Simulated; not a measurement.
# Si2Sn: how the settings move a single-point run, part 2 of 2

Question: which choices in the input matter for Si2Sn? The cell is built on a prototype (ordering on diamond) and needn't be the phase found in nature.

Reference level DFT, PBE, plane waves, PAW.

**6. Changed: mixing.beta 0.05**

Contents of input.yaml:

```yaml
crystal:
  lattice:
    - [4.1187931115, 0.0, 0.0]
    - [-2.0593965557, 3.5669794675, 0.0]
    - [0.0, 0.0, 10.1069557044]
  atoms:
    - { symbol: Si, position: [0.0, 0.0, 0.8844816236] }
    - { symbol: Si, position: [0.6666666667, 0.3333333333, 0.534421689] }
    - { symbol: Sn, position: [0.3333333333, 0.6666666667, 0.207614228] }
    - { symbol: Sn, position: [0.6666666667, 0.3333333333, 0.792385772] }
    - { symbol: Si, position: [0.3333333333, 0.6666666667, 0.465578311] }
    - { symbol: Si, position: [0.0, 0.0, 0.1155183764] }
kpoints:
  mp_grid: { grid: [6, 6, 2] }
hamiltonian:
  xc: pbe
scf:
  occupations: { method: fermi_dirac, width: 0.02 }
  n_extra_bands: 5
  mixing: { beta: 0.05 }
  max_iter: 76
output:
  forces: true
  stress: true
  eigenvalues: true
```

Launch:

```sh
$ dft run input.yaml --threads 4 --pin off --max-ram 4608MiB --backend cpu --events-out ev --progress --plain --runs-dir out
```

The program printed, shortened:

```text
Warning: RAYON_NUM_THREADS=4 ignored (pool sized by the plan → 4); use --threads N
scf.n_extra_bands = 5 over 22 filled bands (N_el = 44.0): the run solves 27 bands
[...]
Pseudopotentials: kind: paw
Pseudopotential: Si, paw, valence charge 4, recommended cutoff 420 eV (normal), Si.paw
Pseudopotential: Sn, paw, valence charge 14, recommended cutoff 420 eV (normal), Sn.paw
Functional definition: PBE
[...]
Crystal: 6 atoms, lattice volume = 148.488 Å³
Basis set: ecut = 420 eV, 2877 PW (Γ), exchange–correlation on 60×60×144 points (8 copies of the dense FFT grid, shifted against one another)
Bands: 27, of which v1, the nominal top of the filled ones, is band 22 counted from 1 (21 counted from 0)
Symmetry: 12 space group operations
Space group: P-3m1 (ITA 164), of the structure as read, at distance tolerance 5.3e-5 Å
k-points: 14 of 72
[...]
SCF iter   9: F=-14590.638784 eV  HF=-14590.638784 eV  |F-HF|=2.09e-10  |Δ(HF+E_count)|=   4.61e-8  Δρ=1.21e-6  dr2=7.25e-9  ethr=2.27e-10  ⟨swp⟩=8.9  Hψ=1631  notcnv=0
[...]
SCF converged after 9 iterations
Free energy (F): -14590.638784 eV
[...]
E sigma→0 (E₀):  -14590.638108 eV
Entropy (-TS):   -0.001352 eV (-0.225 meV/atom)
Fermi energy:    7.306385 eV
[...]
--- Forces (eV/Å), atoms counted from 1 ---
  atom   1  Si    -0.00000000     0.00000000     0.08274730
  atom   2  Si    -0.00000000     0.00000000    -0.12311804
  atom   3  Sn    -0.00000000     0.00000000     0.06541401
  atom   4  Sn     0.00000000    -0.00000000    -0.06541401
  atom   5  Si     0.00000000    -0.00000000     0.12311804
  atom   6  Si     0.00000000    -0.00000000    -0.08274730
[...]
--- Stress (GPa, compression-positive) ---
        1.661203       0.000000      -0.000000
        0.000000       1.661203      -0.000000
       -0.000000      -0.000000       1.462370
  P = ⅓ Tr σ = 1.5949 GPa (15.949 kbar)
--- Band table (eV; the first three rows and the last of 14) ---
[... band rows left out ...]
[...]
```

It took 2 s on 4 threads of Arm Neoverse N1, shared host; peak memory 0.46 GiB.

The changed mixing doesn't alter the result here (within 0.5 meV/atom). Cost: 9 SCF cycles against 8.

**7. Changing settings: mp_grid.grid [8, 8, 1]**

Contents of input.yaml:

```yaml
crystal:
  lattice:
    - [4.1187931115, 0.0, 0.0]
    - [-2.0593965557, 3.5669794675, 0.0]
    - [0.0, 0.0, 10.1069557044]
  atoms:
    - { symbol: Si, position: [0.0, 0.0, 0.8844816236] }
    - { symbol: Si, position: [0.6666666667, 0.3333333333, 0.534421689] }
    - { symbol: Sn, position: [0.3333333333, 0.6666666667, 0.207614228] }
    - { symbol: Sn, position: [0.6666666667, 0.3333333333, 0.792385772] }
    - { symbol: Si, position: [0.3333333333, 0.6666666667, 0.465578311] }
    - { symbol: Si, position: [0.0, 0.0, 0.1155183764] }
kpoints:
  mp_grid: { grid: [8, 8, 1] }
hamiltonian:
  xc: pbe
scf:
  occupations: { method: fermi_dirac, width: 0.02 }
  n_extra_bands: 5
output:
  forces: true
  stress: true
  eigenvalues: true
```

Launch:

```sh
$ dft run input.yaml --threads 4 --pin off --max-ram 4608MiB --backend cpu --events-out ev --progress --plain --runs-dir out
```

The program printed, shortened:

```text
Warning: RAYON_NUM_THREADS=4 ignored (pool sized by the plan → 4); use --threads N
scf.n_extra_bands = 5 over 22 filled bands (N_el = 44.0): the run solves 27 bands
[...]
Pseudopotentials: kind: paw
Pseudopotential: Si, paw, valence charge 4, recommended cutoff 420 eV (normal), Si.paw
Pseudopotential: Sn, paw, valence charge 14, recommended cutoff 420 eV (normal), Sn.paw
Functional definition: PBE
[...]
Crystal: 6 atoms, lattice volume = 148.488 Å³
Basis set: ecut = 420 eV, 2877 PW (Γ), exchange–correlation on 60×60×144 points (8 copies of the dense FFT grid, shifted against one another)
Bands: 27, of which v1, the nominal top of the filled ones, is band 22 counted from 1 (21 counted from 0)
Symmetry: 12 space group operations
Space group: P-3m1 (ITA 164), of the structure as read, at distance tolerance 5.3e-5 Å
k-points: 10 of 64
[...]
SCF iter   7: F=-14590.585566 eV  HF=-14590.585566 eV  |F-HF|=9.66e-9  |Δ(HF+E_count)|=   4.82e-7  Δρ=3.01e-6  dr2=1.72e-8  ethr=2.27e-10  ⟨swp⟩=9.4  Hψ=1358  notcnv=0
[...]
SCF converged after 7 iterations
Free energy (F): -14590.585566 eV
[...]
E sigma→0 (E₀):  -14590.584982 eV
Entropy (-TS):   -0.001169 eV (-0.195 meV/atom)
Fermi energy:    7.312146 eV
[...]
--- Forces (eV/Å), atoms counted from 1 ---
  atom   1  Si    -0.00000000     0.00000000     0.12178997
  atom   2  Si     0.00000000     0.00000000    -0.06463205
  atom   3  Sn    -0.00000000     0.00000000     0.07539389
  atom   4  Sn     0.00000000    -0.00000000    -0.07539389
  atom   5  Si     0.00000000    -0.00000000     0.06463205
  atom   6  Si     0.00000000    -0.00000000    -0.12178997
[...]
--- Stress (GPa, compression-positive) ---
        2.201826       0.000000      -0.000000
       -0.000000       2.201826      -0.000000
       -0.000000      -0.000000       0.601484
  P = ⅓ Tr σ = 1.6684 GPa (16.684 kbar)
--- Band table (eV; the first three rows and the last of 10) ---
[... band rows left out ...]
[...]
```

Run time: 1.4 s. Hardware: 4 threads of Arm Neoverse N1, shared host; peak memory 0.45 GiB.

Changing the k-point mesh moves the energy by +8.9 meV/atom. Sampling errors of the energy have no fixed sign.

**8. Changing settings: exchange pbe, correlation pbe, coeff 0.4, omega 0.3**

Contents of input.yaml:

```yaml
crystal:
  lattice:
    - [4.1187931115, 0.0, 0.0]
    - [-2.0593965557, 3.5669794675, 0.0]
    - [0.0, 0.0, 10.1069557044]
  atoms:
    - { symbol: Si, position: [0.0, 0.0, 0.8844816236] }
    - { symbol: Si, position: [0.6666666667, 0.3333333333, 0.534421689] }
    - { symbol: Sn, position: [0.3333333333, 0.6666666667, 0.207614228] }
    - { symbol: Sn, position: [0.6666666667, 0.3333333333, 0.792385772] }
    - { symbol: Si, position: [0.3333333333, 0.6666666667, 0.465578311] }
    - { symbol: Si, position: [0.0, 0.0, 0.1155183764] }
kpoints:
  mp_grid: { grid: [6, 6, 2] }
hamiltonian:
  xc: { exchange: pbe, correlation: pbe, exx: { coeff: 0.4, omega: 0.3 } }
scf:
  occupations: { method: fermi_dirac, width: 0.02 }
  n_extra_bands: 5
output:
  forces: true
  stress: true
  eigenvalues: true
```

Launch:

```sh
$ dft run input.yaml --threads 4 --pin off --max-ram 4608MiB --backend cpu --events-out ev --progress --plain --runs-dir out
```

The program printed, shortened:

```text
Warning: output.stress: scf.convergence.dr2_threshold = 1e-7 eV (the SCF's general default) is looser than the 6e-10 eV advised for a printed stress (1e-10 eV for each atom of the cell: 6). What an SCF threshold leaves in a stress goes as its square root, and in the free energy as the [...]
Warning: output.stress: scf.exx.energy_threshold = 1e-6 eV is looser than the 6e-8 eV advised for a stress under a hybrid functional (1e-8 eV for each atom of the cell: 6). Every SCF of the exchange loop can meet its threshold on dr2 while the loop round them stops early: no threshold on [...]
Warning: RAYON_NUM_THREADS=4 ignored (pool sized by the plan → 4); use --threads N
scf.n_extra_bands = 5 over 22 filled bands (N_el = 44.0): the run solves 27 bands
[...]
Pseudopotentials: kind: paw
Pseudopotential: Si, paw, valence charge 4, recommended cutoff 420 eV (normal), Si.paw
Pseudopotential: Sn, paw, valence charge 14, recommended cutoff 420 eV (normal), Sn.paw
Functional definition: unnamed
[...]
Crystal: 6 atoms, lattice volume = 148.488 Å³
Basis set: ecut = 420 eV, 2877 PW (Γ), exchange–correlation on 60×60×144 points (8 copies of the dense FFT grid, shifted against one another)
[...]
hybrid outer 3: dexx = +1.766e-8 eV, tail = 8.17e-10 eV, Δε = 3.65e-5 eV (about 2.31e-6 eV left of the loop's levels), ΔF = 3.46e-4 eV/Å (tail 9.44e-5)
hybrid SCF converged: 3 outer / 22 inner (+11 warm-up), last move |dexx| = 1.77e-8 eV, tail = 8.17e-10 eV
Stability not checked: this state was not tested for a lower state beside it, because the functional holds exact exchange (a hybrid, or Hartree-Fock), whose exchange loop this test does not read (fock_operator; see scf.lower_state_search)
Free energy (F): -14606.988669 eV
Frozen-core exchange: fock
[...]
E sigma→0 (E₀):  -14606.988669 eV
Fermi energy:    7.288340 eV
[...]
--- Forces (eV/Å), atoms counted from 1 ---
  atom   1  Si    -0.00000000     0.00000000    -0.06591605
  atom   2  Si    -0.00000000     0.00000000     0.04854875
  atom   3  Sn    -0.00000000     0.00000000    -0.02168382
  atom   4  Sn     0.00000000    -0.00000000     0.02168382
  atom   5  Si     0.00000000    -0.00000000    -0.04854875
  atom   6  Si     0.00000000    -0.00000000     0.06591605
[...]
--- Stress (GPa, compression-positive) ---
       -0.939390       0.000000      -0.000000
        0.000000      -0.939390      -0.000000
       -0.000000      -0.000000      -0.847998
  P = ⅓ Tr σ = -0.9089 GPa (-9.089 kbar)
--- Band table (eV; the first three rows and the last of 14) ---
[... band rows left out ...]
[...]
```

It took 65 s on 4 threads of Arm Neoverse N1, shared host; peak memory 2.6 GiB.

After a change of functional the difference of the totals has no physical meaning; the pressure goes from 1.6 to -0.9 GPa, a gap of 0.65 eV opens on the mesh and the largest force goes from 0.12 to 0.07 eV/Å. At this fixed cell a lower pressure means that this functional prefers a smaller volume than the reference. Cost: 33 SCF cycles against 8, 65 s against 1.9 s.

**9. All runs together**

This closing draws on all 2 parts.

```
                                                            run     ending       energy change  pressure (GPa)  gap (eV)  force (eV/Å)  cycles    time
                                                      reference  converged                   0             1.6      0.00          0.12       8   1.9 s
                                                 1: ecutwfc 250  converged     +223.0 meV/atom             1.9      0.00          0.14       8   1.1 s
2: occupations.method methfessel_paxton, occupations.width 0.05  converged  0.0 meV/atom (σ→0)             1.6      0.00          0.12       7   1.9 s
                                      3: mp_grid.grid [2, 2, 2]  converged     +585.1 meV/atom             4.2      0.07          0.51       9  0.82 s
                                            4: mixing.beta 0.05  converged        0.0 meV/atom             1.6      0.00          0.12       9     2 s
                                      5: mp_grid.grid [8, 8, 1]  converged       +8.9 meV/atom             1.7      0.00          0.12       7   1.4 s
         6: exchange pbe, correlation pbe, coeff 0.4, omega 0.3  converged      not comparable            -0.9      0.65          0.07      33    65 s
```

Residual by cycle in the longest SCF loop of each run; runs are numbered as in the table. The quantity is the density residual dr2, in eV.

```
cycle  reference    run 1    run 2   run 3    run 4    run 5    run 6
    1     0.0274   0.0494   0.0298   0.178   0.0274   0.0308   0.0311
    2    0.00235  0.00482  0.00231  0.0908   0.0244  0.00231  0.00941
    3     7.3e-4  0.00136   4.2e-4  0.0254   0.0038   4.1e-4  0.00108
    4     1.3e-4   5.4e-5   1.0e-4  0.0101  0.00321   3.3e-5   3.6e-4
    5     1.5e-5   1.9e-5   7.9e-6  4.0e-4   2.6e-4   4.7e-6   2.6e-5
    6     6.0e-6   5.0e-6   4.9e-7  1.5e-5   6.6e-5   2.9e-7   1.0e-5
    7     2.3e-7   3.2e-7   2.4e-8  2.1e-6   1.8e-6   1.7e-8   1.6e-6
    8     1.6e-8   4.5e-8        -  1.5e-7   1.1e-7        -   5.6e-7
    9          -        -        -  8.1e-8   7.3e-9        -   6.3e-8
   10          -        -        -       -        -        -   9.6e-9
   11          -        -        -       -        -        -  5.4e-10
```

What this shows: Run 1 ran under the cutoff that the potentials recommend, as the log warns, so basis error is mixed into its values, and swamps them where the cutoff is far short. Of the variants the dearest is «exchange pbe, correlation pbe, coeff 0.4, omega 0.3» (65 s), the cheapest «mp_grid.grid [2, 2, 2]» (0.82 s), on a shared host.
